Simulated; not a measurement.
# HfAu2: one candidate structure

Where does HfAu2 go from the start given, marcasite type (Pnnm, No. 58)?

Computed with an electronic-structure code (DFT PBE, scalar-relativistic, plane waves, PAW, unless a step's input says otherwise).

## (1) Starting point

Symmetry: Pnnm, No. 58, orthorhombic system. Conventional cell: a = 4.830 Å, b = 5.895 Å, c = 3.680 Å, α = 90.00°, β = 90.00°, γ = 90.00°. Hf (site symmetry 2/m) has 6 Au at 2.43 to 2.45 Å as nearest neighbours. Au (site symmetry m) has 1 Au at 2.41 Å and 3 Hf at 2.43 to 2.45 Å as nearest neighbours.

Coordinates:

```
CELL_PARAMETERS angstrom
4.82974 0.00000 0.00000
0.00000 5.89466 0.00000
0.00000 0.00000 3.67984
ATOMIC_POSITIONS crystal
Hf 0.00000 0.00000 0.00000
Hf 0.50000 0.50000 0.50000
Au 0.20040 0.37870 0.00000
Au 0.79960 0.62130 0.00000
Au 0.70040 0.12130 0.50000
Au 0.29960 0.87870 0.50000
```

## (2) A first look at the start

The input, input.yaml:

```yaml
crystal:
  lattice:
    - [4.8297367185, 0.0, 0.0]
    - [0.0, 5.8946563927, 0.0]
    - [0.0, 0.0, 3.6798408008]
  atoms:
    - { symbol: Hf, position: [0.0, 0.0, 0.0] }
    - { symbol: Hf, position: [0.5, 0.5, 0.5] }
    - { symbol: Au, position: [0.2004, 0.3787, 0.0] }
    - { symbol: Au, position: [0.7996, 0.6213, 0.0] }
    - { symbol: Au, position: [0.7004, 0.1213, 0.5] }
    - { symbol: Au, position: [0.2996, 0.8787, 0.5] }
basis:
  ecutwfc: 420
kpoints:
  mp_grid: { grid: [4, 4, 6] }
hamiltonian:
  xc: pbe
scf:
  occupations: { method: gaussian, width: 0.1 }
  lower_state_search: "off"
output:
  forces: true
  stress: true
  eigenvalues: true
```

The run is started by

```console
$ dft run input.yaml --threads 1 --pin off --max-ram 2560MiB --backend cpu --events-out ev --progress --plain --runs-dir out
```

The program printed, shortened:

```text
[...]
SCF converged after 9 iterations
Free energy (F): -84033.369853 eV
[...]
E sigma→0 (E₀):  -84033.362928 eV
Entropy (-TS):   -0.013850 eV (-2.308 meV/atom)
Fermi energy:    22.829715 eV
[...]
--- Forces (eV/Å), atoms counted from 1 ---
  atom   1  Hf    -0.00000000    -0.00000000     0.00000000
  atom   2  Hf     0.00000000     0.00000000     0.00000000
  atom   3  Au     0.15607066    -0.85601414     0.00000000
  atom   4  Au    -0.15607066     0.85601414     0.00000000
  atom   5  Au     0.15607066     0.85601414     0.00000000
  atom   6  Au    -0.15607066    -0.85601414     0.00000000
[...]
--- Stress (GPa, compression-positive) ---
       69.327841       0.000000       0.000000
        0.000000      71.384785       0.000000
        0.000000       0.000000      60.784969
  P = ⅓ Tr σ = 67.1659 GPa (671.659 kbar)
--- Band table (eV; the first three rows and the last of 36) ---
[...]
```

Wall time 21 s (1 thread of Arm Neoverse V1, shared host); peak memory 0.51 GiB.

Read-out: pressure 67.2 GPa, largest force 0.87 eV/Å, gap on this mesh none (metal). Stress or forces are large, so a loose relaxation on a coarse mesh comes first.

## (3) Coarse relaxation

Changes to input.yaml since step 2:

```diff
@@ -25 +25,6 @@
   eigenvalues: true
+relax:
+  adjacent_minimum: "off"
+  f_tol: 0.04
+  max_steps: 70
+  cell: { stress_tol: 0.4 }
```

The run is started by

```console
$ dft run input.yaml --threads 1 --pin off --max-ram 2560MiB --backend cpu --events-out ev --progress --plain --runs-dir out
```

The program printed:

```text
Warning: RAYON_NUM_THREADS=1 ignored (pool sized by the plan → 1); use --threads N
Engine: dft, aarch64-unknown-linux-gnu
Pseudopotentials: kind: paw
Pseudopotential: Hf, paw, valence charge 26, recommended cutoff 420 eV (normal), Hf.paw
Pseudopotential: Au, paw, valence charge 19, recommended cutoff 420 eV (normal), Au.paw
Functional definition: PBE
  parameter kappa = 0.804
  parameter beta = 0.06672455060314922
  exchange = pbe_x(kappa = kappa, mu = beta*pi^2/3)
  correlation = pbe_c(beta = beta)
Crystal: 6 atoms, lattice volume = 104.764 Å³
Basis set: ecut = 420 eV, 2043 PW (Γ), exchange–correlation on 72×80×50 points (8 copies of the dense FFT grid, shifted against one another)
Bands: 77, of which v1, the nominal top of the filled ones, is band 64 counted from 1 (63 counted from 0)
Symmetry: 8 space group operations
Space group: Pnnm (ITA 58), of the structure as read, at distance tolerance 4.7e-5 Å
k-points: 36 of 96
Non-local potential: Hf, projectors of the file, l = 0: 3, l = 1: 2, l = 2: 2, l = 3: 3
Non-local potential: Au, projectors of the file, l = 0: 3, l = 1: 2, l = 2: 2, l = 3: 1
PAW form: soft (Blöchl's): semilocal exchange-correlation on the pseudo side does not see the compensation charge
PAW one-centre angular grid: Hf, 590 points (default); XC on 64 Gauss nodes
PAW one-centre angular grid: Au, 590 points (default); XC on 64 Gauss nodes
Initial density: superposition of atomic densities (neutral atoms: chi_scale 0, normalization atom), corrected by the library's trained network
Initial wavefunctions: pseudopotential atomic-orbital guess
Functional: x = pbe(κ = 0.804, μ = 0.2195149727645171), c = pbe(β = 0.06672455060314922)
SCF iter   1: F=—  HF=-84033.373051 eV  |F-HF|=—  |Δ(HF+E_count)|=         —  Δρ=5.18e-3  dr2=2.41e-2  ethr=1.77e-3  ⟨swp⟩=5.3  Hψ=8766  notcnv=0  defer=43
preconditioner: auto → Kerker (q_TF=auto, 2.821 Å⁻¹)  [metal: Δε(μ)=0.085 eV  Ē_g=14.658 eV  σ=0.100 eV  W_gap=0.43  n_scr=42 (ndim 8)  ℏωp=34.8 eV  f_vac=0.000  D(μ)=2.78/eV (n_scr^D=20)]
SCF iter   2: F=—  HF=-84033.370871 eV  |F-HF|=—  |Δ(HF+E_count)|=   2.18e-3  Δρ=3.21e-3  dr2=1.07e-2  ethr=1.88e-5  ⟨swp⟩=2.0  Hψ=4051  notcnv=0  defer=45
SCF iter   3: F=—  HF=-84033.370024 eV  |F-HF|=—  |Δ(HF+E_count)|=   8.46e-4  Δρ=6.38e-4  dr2=4.54e-4  ethr=8.38e-6  ⟨swp⟩=2.0  Hψ=4741  notcnv=0  defer=45
SCF iter   4: F=—  HF=-84033.370031 eV  |F-HF|=—  |Δ(HF+E_count)|=   6.47e-6  Δρ=5.08e-4  dr2=2.33e-4  ethr=3.55e-7  ⟨swp⟩=2.0  Hψ=4748  notcnv=0  defer=45
SCF iter   5: F=—  HF=-84033.369892 eV  |F-HF|=—  |Δ(HF+E_count)|=   1.38e-4  Δρ=1.83e-4  dr2=4.76e-5  ethr=1.82e-7  ⟨swp⟩=2.0  Hψ=4741  notcnv=0  defer=45
SCF iter   6: F=—  HF=-84033.369852 eV  |F-HF|=—  |Δ(HF+E_count)|=   3.99e-5  Δρ=6.66e-5  dr2=5.44e-6  ethr=3.72e-8  ⟨swp⟩=2.0  Hψ=4015  notcnv=0  defer=45
SCF iter   7: F=—  HF=-84033.369853 eV  |F-HF|=—  |Δ(HF+E_count)|=   1.04e-6  Δρ=2.86e-5  dr2=1.14e-6  ethr=4.25e-9  ⟨swp⟩=2.0  Hψ=4739  notcnv=0  defer=45
SCF iter   8: F=—  HF=-84033.369853 eV  |F-HF|=—  |Δ(HF+E_count)|=   7.51e-8  Δρ=8.84e-6  dr2=1.12e-7  ethr=8.91e-10  ⟨swp⟩=2.0  Hψ=4736  notcnv=0  defer=45
SCF iter   9: F=-84033.369853 eV  HF=-84033.369853 eV  |F-HF|=1.00e-8  |Δ(HF+E_count)|=   1.66e-8  Δρ=3.28e-6  dr2=1.31e-8  ethr=7.81e-11  ⟨swp⟩=8.6  Hψ=10820  notcnv=0
SCF 1 converged in 9 iterations: F = -84033.369853 eV  dr2 = 1.31e-8
relax step   1: F+E_penalty+E_count = -84033.36985327 eV  Δ(F+E_penalty+E_count) = +0.000e0 eV  max|allowed force component| = 8.560e-1 eV/Å  Δτ_max = 0.0000 Å  P = +67.166 GPa  Ω = 104.764 Å³  (9 SCF iters, dr2 threshold 1.00e-7 eV, accepted)
[... from here on, the SCF cycles and remarks between the steps are left out ...]
relax step   2: F+E_penalty+E_count = -84037.74765584 eV  Δ(F+E_penalty+E_count) = -4.378e0 eV  max|allowed force component| = 1.927e-1 eV/Å  Δτ_max = 0.0133 Å  P = +28.628 GPa  Ω = 119.930 Å³  energy of the carried Pulay correction = -9.489e-3 eV  (8 SCF iters, dr2 threshold 6.00e-7 eV, accepted)
relax step   3: F+E_penalty+E_count = -84039.33222870 eV  Δ(F+E_penalty+E_count) = -1.585e0 eV  max|allowed force component| = 3.153e-2 eV/Å  Δτ_max = 0.0266 Å  P = +10.059 GPa  Ω = 132.796 Å³  energy of the carried Pulay correction = -1.660e-2 eV  (8 SCF iters, dr2 threshold 6.00e-7 eV, accepted)
relax step   4: F+E_penalty+E_count = -84039.79948406 eV  Δ(F+E_penalty+E_count) = -4.673e-1 eV  max|allowed force component| = 6.345e-2 eV/Å  Δτ_max = 0.0632 Å  P = +1.352 GPa  Ω = 140.040 Å³  energy of the carried Pulay correction = -2.027e-2 eV  (8 SCF iters, dr2 threshold 6.00e-7 eV, accepted)
relax step   5: F+E_penalty+E_count = -84039.92455732 eV  Δ(F+E_penalty+E_count) = -1.251e-1 eV  max|allowed force component| = 7.127e-2 eV/Å  Δτ_max = 0.0710 Å  P = -2.195 GPa  Ω = 140.545 Å³  energy of the carried Pulay correction = -2.052e-2 eV  (8 SCF iters, dr2 threshold 6.00e-7 eV, accepted)
relax step   6: F+E_penalty+E_count = -84040.00411677 eV  Δ(F+E_penalty+E_count) = -7.956e-2 eV  max|allowed force component| = 2.277e-2 eV/Å  Δτ_max = 0.0473 Å  P = -2.268 GPa  Ω = 137.958 Å³  energy of the carried Pulay correction = -1.924e-2 eV  (7 SCF iters, dr2 threshold 6.00e-7 eV, accepted)
relax step   7: F+E_penalty+E_count = -84040.04493167 eV  Δ(F+E_penalty+E_count) = -4.081e-2 eV  max|allowed force component| = 9.886e-2 eV/Å  Δτ_max = 0.0720 Å  P = -4.531 GPa  Ω = 135.024 Å³  energy of the carried Pulay correction = -1.775e-2 eV  (8 SCF iters, dr2 threshold 6.00e-7 eV, accepted)
relax step   8: F+E_penalty+E_count = -84040.19532090 eV  Δ(F+E_penalty+E_count) = -1.504e-1 eV  max|allowed force component| = 2.514e-1 eV/Å  Δτ_max = 0.0535 Å  P = -4.554 GPa  Ω = 130.541 Å³  energy of the carried Pulay correction = -1.541e-2 eV  (8 SCF iters, dr2 threshold 6.00e-7 eV, accepted)
relax step   9: F+E_penalty+E_count = -84040.39426047 eV  Δ(F+E_penalty+E_count) = -1.989e-1 eV  max|allowed force component| = 3.504e-1 eV/Å  Δτ_max = 0.0528 Å  P = -5.320 GPa  Ω = 126.847 Å³  energy of the carried Pulay correction = -1.341e-2 eV  (8 SCF iters, dr2 threshold 6.00e-7 eV, accepted)
relax step  10: F+E_penalty+E_count = -84040.66289918 eV  Δ(F+E_penalty+E_count) = -2.686e-1 eV  max|allowed force component| = 3.848e-1 eV/Å  Δτ_max = 0.0555 Å  P = -5.547 GPa  Ω = 123.134 Å³  energy of the carried Pulay correction = -1.133e-2 eV  (8 SCF iters, dr2 threshold 6.00e-7 eV, accepted)
relax step  11: F+E_penalty+E_count = -84040.94404291 eV  Δ(F+E_penalty+E_count) = -2.811e-1 eV  max|allowed force component| = 4.370e-1 eV/Å  Δτ_max = 0.0659 Å  P = -5.537 GPa  Ω = 119.040 Å³  energy of the carried Pulay correction = -8.967e-3 eV  (8 SCF iters, dr2 threshold 6.00e-7 eV, accepted)
relax step  12: F+E_penalty+E_count = -84041.23076173 eV  Δ(F+E_penalty+E_count) = -2.867e-1 eV  max|allowed force component| = 5.890e-1 eV/Å  Δτ_max = 0.0761 Å  P = +0.805 GPa  Ω = 113.677 Å³  energy of the carried Pulay correction = -5.736e-3 eV  (8 SCF iters, dr2 threshold 6.00e-7 eV, accepted)
relax step  13: F+E_penalty+E_count = -84041.34183619 eV  Δ(F+E_penalty+E_count) = -1.111e-1 eV  max|allowed force component| = 4.248e-1 eV/Å  Δτ_max = 0.0907 Å  P = +0.999 GPa  Ω = 109.195 Å³  energy of the carried Pulay correction = -2.911e-3 eV  (8 SCF iters, dr2 threshold 6.00e-7 eV, accepted)
relax step  14: F+E_penalty+E_count = -84041.45167875 eV  Δ(F+E_penalty+E_count) = -1.098e-1 eV  max|allowed force component| = 5.277e-2 eV/Å  Δτ_max = 0.2000 Å  P = +0.157 GPa  Ω = 109.815 Å³  energy of the carried Pulay correction = -3.308e-3 eV  (8 SCF iters, dr2 threshold 6.00e-7 eV, accepted)
relax step  15: F+E_penalty+E_count = -84041.46920263 eV  Δ(F+E_penalty+E_count) = -1.752e-2 eV  max|allowed force component| = 3.118e-2 eV/Å  Δτ_max = 0.0196 Å  P = +0.500 GPa  Ω = 108.576 Å³  energy of the carried Pulay correction = -2.512e-3 eV  (8 SCF iters, dr2 threshold 6.00e-7 eV, accepted)
relax step  16: F+E_penalty+E_count = -84041.46973508 eV  Δ(F+E_penalty+E_count) = -5.324e-4 eV  max|allowed force component| = 5.912e-2 eV/Å  Δτ_max = 0.0042 Å  P = -0.332 GPa  Ω = 109.033 Å³  energy of the carried Pulay correction = -2.807e-3 eV  (7 SCF iters, dr2 threshold 6.00e-7 eV, accepted)
relax step  17: F+E_penalty+E_count = -84041.47228444 eV  Δ(F+E_penalty+E_count) = -2.549e-3 eV  max|allowed force component| = 2.478e-2 eV/Å  Δτ_max = 0.0133 Å  P = +0.039 GPa  Ω = 108.835 Å³  energy of the carried Pulay correction = -2.679e-3 eV  (6 SCF iters, dr2 threshold 6.00e-7 eV, accepted)
relax step  18: F+E_penalty+E_count = -84042.62839711 eV  Δ(F+E_penalty+E_count) = -1.156e0 eV  max|allowed force component| = 6.874e-2 eV/Å  Δτ_max = 0.0000 Å  P = +11.320 GPa  Ω = 108.835 Å³  stress off target by 3.14e1 GPa  SCF on the basis re-selected at this cell (its energy is not comparable with the rows above)  (9 SCF iters)
relax step  19: F+E_penalty+E_count = -84043.21202290 eV  Δ(F+E_penalty+E_count) = -5.836e-1 eV  max|allowed force component| = 1.589e-1 eV/Å  Δτ_max = 0.0862 Å  P = +3.677 GPa  Ω = 111.945 Å³  energy of the carried Pulay correction = -1.648e-3 eV  (8 SCF iters, dr2 threshold 6.00e-7 eV, accepted)
relax step  20: F+E_penalty+E_count = -84043.45852887 eV  Δ(F+E_penalty+E_count) = -2.465e-1 eV  max|allowed force component| = 1.239e-1 eV/Å  Δτ_max = 0.0339 Å  P = +0.537 GPa  Ω = 112.868 Å³  energy of the carried Pulay correction = -2.469e-3 eV  (8 SCF iters, dr2 threshold 6.00e-7 eV, accepted)
relax step  21: F+E_penalty+E_count = -84043.49759863 eV  Δ(F+E_penalty+E_count) = -3.907e-2 eV  max|allowed force component| = 1.812e-2 eV/Å  Δτ_max = 0.0102 Å  P = -0.160 GPa  Ω = 112.815 Å³  energy of the carried Pulay correction = -2.678e-3 eV  (7 SCF iters, dr2 threshold 6.00e-7 eV, accepted)
relax step  22: F+E_penalty+E_count = -84043.49904282 eV  Δ(F+E_penalty+E_count) = -1.444e-3 eV  max|allowed force component| = 7.107e-3 eV/Å  Δτ_max = 0.0039 Å  P = +0.092 GPa  Ω = 112.594 Å³  energy of the carried Pulay correction = -2.582e-3 eV  (6 SCF iters, dr2 threshold 4.70e-7 eV, accepted)
relax step  23: F+E_penalty+E_count = -84043.50222253 eV  Δ(F+E_penalty+E_count) = -3.180e-3 eV  max|allowed force component| = 7.026e-3 eV/Å  Δτ_max = 0.0000 Å  P = +0.114 GPa  Ω = 112.594 Å³  stress off target by 2.03e-1 GPa  SCF on the basis re-selected at this cell (its energy is not comparable with the rows above)  (6 SCF iters)
basis re-selected at this cell: Δ(F+E_penalty+E_count) = -3.180e-3 eV, ΔP = +0.022 GPa vs the last step (what re-selecting the basis moved, of the pressure what is left beyond the Pulay correction that the steps carried, after the strain that the cell walked since its last selection, with what the two solves' SCF thresholds leave and, on support functions, any second-order correction that the steps lacked; it is no measure of the basis error at this ecutwfc). The dense FFT grid was sized anew with the basis: this SCF ran on 25×60×24 points, the steps before it on 27×54×24, so part of this shift can come from that change (see relax.cell in the input reference). This SCF's stress stands 2.03e-1 GPa from its target on what of the cell is left free (relax.cell.stress_tol is 4.00e-1 GPa) and its largest allowed force component is 7.03e-3 eV/Å (relax.f_tol is 4.00e-2 eV/Å): within both
SCF converged after 6 iterations
Free energy (F): -84043.502223 eV
Harris-Foulkes:  -84043.502223 eV  (|F-HF|=3.49e-10)
Internal energy: -84043.485574 eV  (E = F + TS)
E sigma→0 (E₀):  -84043.493898 eV
Entropy (-TS):   -0.016648 eV (-2.775 meV/atom)
Fermi energy:    21.221926 eV
--- Per-component energies (eV) ---
  E_band       = -793.305431
  E_kinetic    = 3256.968537
  E_local      = -17009.319878  (includes V_loc(G=0)·N_el)
  E_nonlocal   = -2205.113593
  E_hartree    = 7693.572719
  E_xc         = -1514.442343
  E_vxc        = -1636.594723  (∫ρ·V_xc dr)
  E_paw        = -52672.959421  (= ΣΔE_a)
  E_vpaw       = 1413.603069  (= ΣTr[D̂ρ^β])
  E_aug_tail   = 0.005620  (compensation charges beyond the density's cutoff)
  E_ewald      = -21592.197215
  E_smearing   = -0.016648  (= −TS)
  E_closure    = -0.000000  (closes the sum)
  Σ components = -84043.502223   (vs F -84043.502223, Δ=0.00e0)
--- Forces (eV/Å), atoms counted from 1 ---
  atom   1  Hf     0.00000000    -0.00000000    -0.00000000
  atom   2  Hf     0.00000000     0.00000000     0.00000000
  atom   3  Au    -0.00702560    -0.00668018     0.00000000
  atom   4  Au     0.00702560     0.00668018     0.00000000
  atom   5  Au    -0.00702560     0.00668018    -0.00000000
  atom   6  Au     0.00702560    -0.00668018     0.00000000
  max |Σ_I F_I| component: 1.73e-18 eV/Å
--- Stress (GPa, compression-positive) ---
        0.011123       0.000000       0.000000
        0.000000       0.202869       0.000000
        0.000000       0.000000       0.127999
  P = ⅓ Tr σ = 0.1140 GPa (1.140 kbar)
--- Band table (eV; the first three rows and the last of 36) ---
  k-point 0: bands = ["-85.4665", "-85.4648", "-85.4603", "-85.4586", "-41.9476", "-41.9468", "-36.9734", "-36.9378", "-36.9220", "-36.8878", "-36.8773", "-36.8727", "-36.8585", "-36.8540", "-36.8126", "-36.8080", "-36.8010", "-36.7964", "-10.5724", "-10.5624", "-10.5594", "-10.5579", "-10.4987", "-10.4974", "8.0772", "8.0773", "8.0802", "8.0808", "8.0871", "8.0896", "8.0963", "8.0984", "8.1001", "8.1020", "8.1083", "8.1101", "8.1139", "8.1147", "11.3922", "13.5322", "14.0336", "14.1184", "14.2185", "14.7657", "15.2894", "15.2924", "15.3904", "15.4863", "15.5513", "15.6070", "15.8102", "15.9951", "16.0990", "16.1526", "16.1965", "16.6031", "16.6299", "16.7146", "16.8849", "17.3360", "17.7083", "19.0091", "21.1909", "21.3214", "21.3739", "21.9269", "22.7218", "23.3502", "23.4408", "23.5554", "24.0783", "24.2089", "24.5171", "25.5974", "27.3951", "29.8169", "29.9347"]
[... 3 lines left out ...]
--- Relaxed structure (21 steps of the walk, 21 accepted, 2 SCFs on fresh bases) ---
  F+E_penalty+E_count = -84043.50222253 eV   max|allowed force component| = 7.026e-3 eV/Å   (the final SCF, on the basis selected at the relaxed cell)
  cell:  # Å, volume = 112.5945 Å³
    - [3.6731118681717754, 0.0, 0.0]
    - [0.0, 8.74706488620187, 0.0]
    - [0.0, 0.0, 3.504456182534339]
  atoms:
    - { symbol: Hf, position: [1.1074580312229415e-18, -2.88156474339057e-19, 0.0] }
    - { symbol: Hf, position: [0.5, 0.49999999999999994, 0.5] }
    - { symbol: Au, position: [0.0010775136440181708, 0.33356852838994644, 0.0] }
    - { symbol: Au, position: [0.9989224863559818, 0.6664314716100533, 0.0] }
    - { symbol: Au, position: [0.5010775136440181, 0.1664314716100534, 0.5] }
    - { symbol: Au, position: [0.49892248635598185, 0.833568528389947, 0.5] }
```

It took 9.9 min on 1 thread of Arm Neoverse V1, shared host; peak memory 0.53 GiB.

Relaxation path:

| step | energy from step 1 (eV/cell) | largest force component (eV/Å) | pressure (GPa) | volume (Å³) |
| --- | --- | --- | --- | --- |
| 1 | 0.0000 | 0.8560 | 67.17 | 104.76 |
| 2 | -4.3778 | 0.1927 | 28.63 | 119.93 |
| 3 | -5.9624 | 0.0315 | 10.06 | 132.80 |
| 4 | -6.4296 | 0.0635 | 1.35 | 140.04 |
| 5 | -6.5547 | 0.0713 | -2.20 | 140.54 |
| 6 | -6.6343 | 0.0228 | -2.27 | 137.96 |
| 7 | -6.6751 | 0.0989 | -4.53 | 135.02 |
| 8 | -6.8255 | 0.2514 | -4.55 | 130.54 |
| 9 | -7.0244 | 0.3504 | -5.32 | 126.85 |
| 10 | -7.2930 | 0.3848 | -5.55 | 123.13 |
| 11 | -7.5742 | 0.4370 | -5.54 | 119.04 |
| 12 | -7.8609 | 0.5890 | 0.80 | 113.68 |
| 13 | -7.9720 | 0.4248 | 1.00 | 109.19 |
| 14 | -8.0818 | 0.0528 | 0.16 | 109.81 |
| 15 | -8.0994 | 0.0312 | 0.50 | 108.58 |
| 16 | -8.0999 | 0.0591 | -0.33 | 109.03 |
| 17 | -8.1024 | 0.0248 | 0.04 | 108.84 |
| 18 | -9.2585 | 0.0687 | 11.32 | 108.84 |
| 19 | -9.8422 | 0.1589 | 3.68 | 111.94 |
| 20 | -10.0887 | 0.1239 | 0.54 | 112.87 |
| 21 | -10.1277 | 0.0181 | -0.16 | 112.82 |
| 22 | -10.1292 | 0.0071 | 0.09 | 112.59 |
| 23 | -10.1324 | 0.0070 | 0.11 | 112.59 |

Step 1 is the start. Steps 18, 23 each repeat the geometry before them on a plane-wave basis chosen anew, so the energy can jump there without any move.

|  | before | after | change |
| --- | --- | --- | --- |
| a (Å) | 4.830 | 3.673 | -23.9 % |
| b (Å) | 5.895 | 8.747 | +48.4 % |
| c (Å) | 3.680 | 3.504 | -4.8 % |
| volume (Å³/atom) | 17.46 | 18.77 | +7.5 % |
| shortest distance (Å) | 2.407 | 2.912 | +21.0 % |
| space group (0.01 Å) | Pnnm | Immm | changed |

The run keeps the 8 symmetry operations of the start, so it could not have lowered the symmetry.

(Continued in part 2 of 3.)
